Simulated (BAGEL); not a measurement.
# One shape, several levels: triplet C3H5Al

Wanted: a comparison of 3 runs (UHF/STO-3G, ROHF/6-31G*, ROHF/def2-SVP) of triplet C3H5Al. 

Program for the calculation: BAGEL 1.2.2.

## (1) The system as given

C3H5Al has 9 atoms, charge 0, and is taken as a triplet. As SMILES of the parent species, `[AlH2][CH]1C=C1`. The shape comes from GFN2-xTB, which is rough for such elements, and wasn't checked as a minimum. This is one conformer, not always the lowest. That shape belongs to the parent species and isn't relaxed for this state.

Bond lengths: Al1–C2 1.979 Å, C2–C3 1.537 Å, C2–C4 1.539 Å, C3–C4 1.290 Å, Al1–H5 1.552 Å, Al1–H6 1.553 Å, C2–H7 1.106 Å, C3–H8 1.062 Å, C4–H9 1.062 Å. Some angles: Al1–C2–C3 121.2°, Al1–C2–C4 120.1°, C3–C2–C4 49.6°, C2–C3–C4 65.3°, C2–C4–C3 65.1°, Al1–C2–H7 119.9°, C3–C2–H7 113.4°, C4–C2–H7 113.4°, C2–Al1–H5 123.9°, C2–Al1–H6 120.5°.

## (2) A single-point energy at UHF/STO-3G (density fitting with qzvpp-jkfit) (run 1)

Input file job.json:

```json
{ "bagel" : [

{
  "title" : "molecule",
  "basis" : "sto-3g",
  "df_basis" : "qzvpp-jkfit",
  "angstrom" : true,
  "geometry" : [
    { "atom" : "Al", "xyz" : [   -0.580110,    1.382070,   -0.781980 ] },
    { "atom" : "C", "xyz" : [    0.601920,   -0.073120,   -0.147680 ] },
    { "atom" : "C", "xyz" : [    0.041670,   -1.464120,    0.189410 ] },
    { "atom" : "C", "xyz" : [    0.341310,   -0.741130,    1.214260 ] },
    { "atom" : "H", "xyz" : [   -0.119120,    2.521360,   -1.729280 ] },
    { "atom" : "H", "xyz" : [   -2.063810,    1.447280,   -0.327370 ] },
    { "atom" : "H", "xyz" : [    1.665920,   -0.089190,   -0.447840 ] },
    { "atom" : "H", "xyz" : [   -0.307220,   -2.373390,   -0.235030 ] },
    { "atom" : "H", "xyz" : [    0.419440,   -0.609760,    2.265520 ] }
  ]
},
{
  "title" : "uhf",
  "nopen" : 2
},
{
  "title" : "print",
  "file" : "orbitals.molden",
  "orbitals" : true
}

]}
```

On the command line:

```bash
$ BAGEL_NUM_THREADS=1 BAGEL job.json > job.out
```

Log:

```text
* using 1 threads per process

  ===============================================================
  ===============================================================

  *** Geometry ***

  { "atom" : "Al", "xyz" : [     -1.096249,      2.611734,     -1.477728 ] },
  { "atom" : "C", "xyz" : [      1.137464,     -0.138177,     -0.279075 ] },
  { "atom" : "C", "xyz" : [      0.078745,     -2.766786,      0.357933 ] },
  { "atom" : "C", "xyz" : [      0.644982,     -1.400533,      2.294619 ] },
  { "atom" : "H", "xyz" : [     -0.225104,      4.764680,     -3.267866 ] },
  { "atom" : "H", "xyz" : [     -3.900036,      2.734963,     -0.618640 ] },
  { "atom" : "H", "xyz" : [      3.148133,     -0.168545,     -0.846295 ] },
  { "atom" : "H", "xyz" : [     -0.580562,     -4.485057,     -0.444142 ] },
  { "atom" : "H", "xyz" : [      0.792627,     -1.152279,      4.281212 ] },

  Number of auxiliary basis functions:      443

  Since a DF basis is specified, we compute 2- and 3-index integrals:
    o Being stored without compression. Storage requirement is 0.003 GB

  Number of basis functions:       29
  Number of electrons      :       36

    * METHOD: MOLECULE                             0.45

  *** Open-shell HF ***

  === Nuclear Repulsion ===
   126.1482341701

      * DIIS with orbital gradients will be used.

  === UHF iteration (sto-3g) ===
      0       -353.75961017          0.02827456           0.07
      1       -353.84263518          0.01291874           0.07
      2       -353.86045836          0.00617699           0.06
      3       -353.86547563          0.00324663           0.07
      4       -353.86910272          0.00101601           0.07
      5       -353.86959605          0.00039375           0.06
      6       -353.86972973          0.00020896           0.06
      7       -353.86978676          0.00006528           0.06
      8       -353.86979506          0.00001397           0.07
      9       -353.86979582          0.00000444           0.06
     10       -353.86979597          0.00000181           0.06
     11       -353.86979602          0.00000100           0.06
     12       -353.86979604          0.00000044           0.06
     13       -353.86979605          0.00000020           0.06
     14       -353.86979605          0.00000011           0.06
     15       -353.86979605          0.00000004           0.06
     16       -353.86979605          0.00000002           0.07
     17       -353.86979605          0.00000001           0.08
     18       -353.86979605          0.00000000           0.08
    * SCF iteration converged.

    * S^2 (UHF) is 2.0426

    * Permanent dipole moment:
           (   -0.025205,    -0.142716,     0.113989) a.u.

    * METHOD: UHF                                  1.43

    * METHOD: PRINT                                0.00

  ===============================================================
```

Run time: 2.4 s. Hardware: 1 thread of Intel Xeon at 2.50GHz (Skylake/Cascade Lake), shared host.

## (3) A single-point energy at ROHF/6-31G(d) (density fitting with qzvpp-jkfit, spherical functions) (run 2)

Input file job.json:

```json
{ "bagel" : [

{
  "title" : "molecule",
  "basis" : "6-31gs.json",
  "df_basis" : "qzvpp-jkfit",
  "angstrom" : true,
  "geometry" : [
    { "atom" : "Al", "xyz" : [      -0.580110,       1.382070,      -0.781980 ] },
    { "atom" : "C", "xyz" : [       0.601920,      -0.073120,      -0.147680 ] },
    { "atom" : "C", "xyz" : [       0.041670,      -1.464120,       0.189410 ] },
    { "atom" : "C", "xyz" : [       0.341310,      -0.741130,       1.214260 ] },
    { "atom" : "H", "xyz" : [      -0.119120,       2.521360,      -1.729280 ] },
    { "atom" : "H", "xyz" : [      -2.063810,       1.447280,      -0.327370 ] },
    { "atom" : "H", "xyz" : [       1.665920,      -0.089190,      -0.447840 ] },
    { "atom" : "H", "xyz" : [      -0.307220,      -2.373390,      -0.235030 ] },
    { "atom" : "H", "xyz" : [       0.419440,      -0.609760,       2.265520 ] }
  ]
},

{
  "title" : "rohf",
  "nopen" : 2
},

{
  "title" : "print",
  "file" : "orbitals.molden",
  "orbitals" : true
}

]}
```

The basis set 6-31G* is read from a file made from the Basis Set Exchange's data (not shown).

On the command line:

```bash
$ BAGEL_NUM_THREADS=1 BAGEL job.json > job.out
```

Log:

```text
* using 1 threads per process

  ===============================================================
  ===============================================================

  *** Geometry ***

  { "atom" : "Al", "xyz" : [     -1.096249,      2.611734,     -1.477728 ] },
  { "atom" : "C", "xyz" : [      1.137464,     -0.138177,     -0.279075 ] },
  { "atom" : "C", "xyz" : [      0.078745,     -2.766786,      0.357933 ] },
  { "atom" : "C", "xyz" : [      0.644982,     -1.400533,      2.294619 ] },
  { "atom" : "H", "xyz" : [     -0.225104,      4.764680,     -3.267866 ] },
  { "atom" : "H", "xyz" : [     -3.900036,      2.734963,     -0.618640 ] },
  { "atom" : "H", "xyz" : [      3.148133,     -0.168545,     -0.846295 ] },
  { "atom" : "H", "xyz" : [     -0.580562,     -4.485057,     -0.444142 ] },
  { "atom" : "H", "xyz" : [      0.792627,     -1.152279,      4.281212 ] },

  Number of auxiliary basis functions:      443

  Since a DF basis is specified, we compute 2- and 3-index integrals:
    o Being stored without compression. Storage requirement is 0.017 GB

  Number of basis functions:       70
  Number of electrons      :       36

    * METHOD: MOLECULE                             0.49

  *** Open-shell HF ***

  === Nuclear Repulsion ===
   126.1482341701

      * DIIS with orbital gradients will be used.

  === ROHF iteration (6-31gs.json) ===
      0       -358.05620148          0.02648329           0.19
      1       -358.12666686          0.01203752           0.19
      2       -358.13866298          0.00798824           0.20
      3       -358.14516968          0.00239253           0.19
      4       -358.14909296          0.00228227           0.18
      5       -358.15264668          0.00214981           0.19
[... 16 lines of this table left out ...]
     22       -358.16769912          0.00000001           0.23
     23       -358.16769912          0.00000001           0.19
    * SCF iteration converged.

    * S^2 (ROHF) is 2.0000

    * Permanent dipole moment:
           (   -0.207476,     0.232899,    -0.094989) a.u.

    * METHOD: ROHF                                 4.98

    * METHOD: PRINT                                0.01

  ===============================================================
```

Wall time 6 s (1 thread of Intel Xeon at 2.50GHz (Skylake/Cascade Lake), shared host).

## (4) The energy at ROHF/def2-SVP (density fitting with qzvpp-jkfit) (run 3)

Input file hf.json:

```json
{ "bagel" : [

{
  "title" : "molecule",
  "basis" : "svp",
  "df_basis" : "qzvpp-jkfit",
  "angstrom" : true,
  "geometry" : [
    { "atom" : "Al", "xyz" : [      -0.580110,       1.382070,      -0.781980 ] },
    { "atom" : "C", "xyz" : [       0.601920,      -0.073120,      -0.147680 ] },
    { "atom" : "C", "xyz" : [       0.041670,      -1.464120,       0.189410 ] },
    { "atom" : "C", "xyz" : [       0.341310,      -0.741130,       1.214260 ] },
    { "atom" : "H", "xyz" : [      -0.119120,       2.521360,      -1.729280 ] },
    { "atom" : "H", "xyz" : [      -2.063810,       1.447280,      -0.327370 ] },
    { "atom" : "H", "xyz" : [       1.665920,      -0.089190,      -0.447840 ] },
    { "atom" : "H", "xyz" : [      -0.307220,      -2.373390,      -0.235030 ] },
    { "atom" : "H", "xyz" : [       0.419440,      -0.609760,       2.265520 ] }
  ]
},

{ "title" : "rohf", "charge" : 0, "nopen" : 2 },

{ "title" : "print", "file" : "orbitals.molden", "orbitals" : true }

]}
```

On the command line:

```bash
$ BAGEL_NUM_THREADS=1 BAGEL hf.json > hf.out
```

Log:

```text
* using 1 threads per process

  ===============================================================
  ===============================================================

  *** Geometry ***

  { "atom" : "Al", "xyz" : [     -1.096249,      2.611734,     -1.477728 ] },
  { "atom" : "C", "xyz" : [      1.137464,     -0.138177,     -0.279075 ] },
  { "atom" : "C", "xyz" : [      0.078745,     -2.766786,      0.357933 ] },
  { "atom" : "C", "xyz" : [      0.644982,     -1.400533,      2.294619 ] },
  { "atom" : "H", "xyz" : [     -0.225104,      4.764680,     -3.267866 ] },
  { "atom" : "H", "xyz" : [     -3.900036,      2.734963,     -0.618640 ] },
  { "atom" : "H", "xyz" : [      3.148133,     -0.168545,     -0.846295 ] },
  { "atom" : "H", "xyz" : [     -0.580562,     -4.485057,     -0.444142 ] },
  { "atom" : "H", "xyz" : [      0.792627,     -1.152279,      4.281212 ] },

  Number of auxiliary basis functions:      443

  Since a DF basis is specified, we compute 2- and 3-index integrals:
    o Being stored without compression. Storage requirement is 0.026 GB

  Number of basis functions:       85
  Number of electrons      :       36

    * METHOD: MOLECULE                             0.54

  *** Open-shell HF ***

  === Nuclear Repulsion ===
   126.1482341701

      * DIIS with orbital gradients will be used.

  === ROHF iteration (svp) ===
      0       -357.86913331          0.02816976           0.21
      1       -357.96662967          0.01895349           0.20
      2       -357.99619044          0.01267264           0.19
      3       -358.01631523          0.00250498           0.25
      4       -358.02110679          0.00184257           0.26
      5       -358.02472176          0.00111882           0.25
      6       -358.02676951          0.00031171           0.21
      7       -358.02721301          0.00018016           0.20
      8       -358.02723480          0.00008900           0.23
      9       -358.02726716          0.00004535           0.27
     10       -358.02726506          0.00002291           0.24
     11       -358.02726978          0.00000689           0.26
     12       -358.02726896          0.00000312           0.24
     13       -358.02726874          0.00000164           0.25
     14       -358.02726867          0.00000080           0.28
     15       -358.02726871          0.00000046           0.28
     16       -358.02726878          0.00000032           0.28
     17       -358.02726876          0.00000017           0.24
     18       -358.02726879          0.00000006           0.23
     19       -358.02726880          0.00000003           0.25
     20       -358.02726880          0.00000001           0.25
     21       -358.02726880          0.00000001           0.20
    * SCF iteration converged.

    * S^2 (ROHF) is 2.0000

    * Permanent dipole moment:
           (   -0.212741,     0.211687,    -0.078354) a.u.

    * METHOD: ROHF                                 5.67

    * METHOD: PRINT                                0.02

  ===============================================================
```

Run time: 6.9 s. Hardware: 1 thread of Intel Xeon at 2.50GHz (Skylake/Cascade Lake), shared host.

## (5) All runs side by side

| run | level | energy (Eh) | dipole moment (D) | ⟨S²⟩ | wall time |
| --- | --- | --- | --- | --- | --- |
| 1 | UHF/STO-3G (density fitting with qzvpp-jkfit) | -353.869796 | 0.47 | 2.043 | 2.4 s |
| 2 | ROHF/6-31G* (density fitting with qzvpp-jkfit, spherical functions) | -358.167699 | 0.83 | 2.000 | 6 s |
| 3 | ROHF/def2-SVP (density fitting with qzvpp-jkfit) | -358.027269 | 0.79 | 2.000 | 6.9 s |

## (6) What came out

| quantity | value |
| --- | --- |
| run 3: total energy | -358.02727 Eh |
| run 3: dipole moment | 0.79 D |
| run 3: ⟨S²⟩ | 2.000 |

The dipole moment runs from 0.47 D (UHF/STO-3G) to 0.83 D (ROHF/6-31G*). The two ends differ in method and basis. In run 1 the basis is minimal, so dipoles, gaps and forces are rough. All runs together took 15 s, the longest 6.9 s.
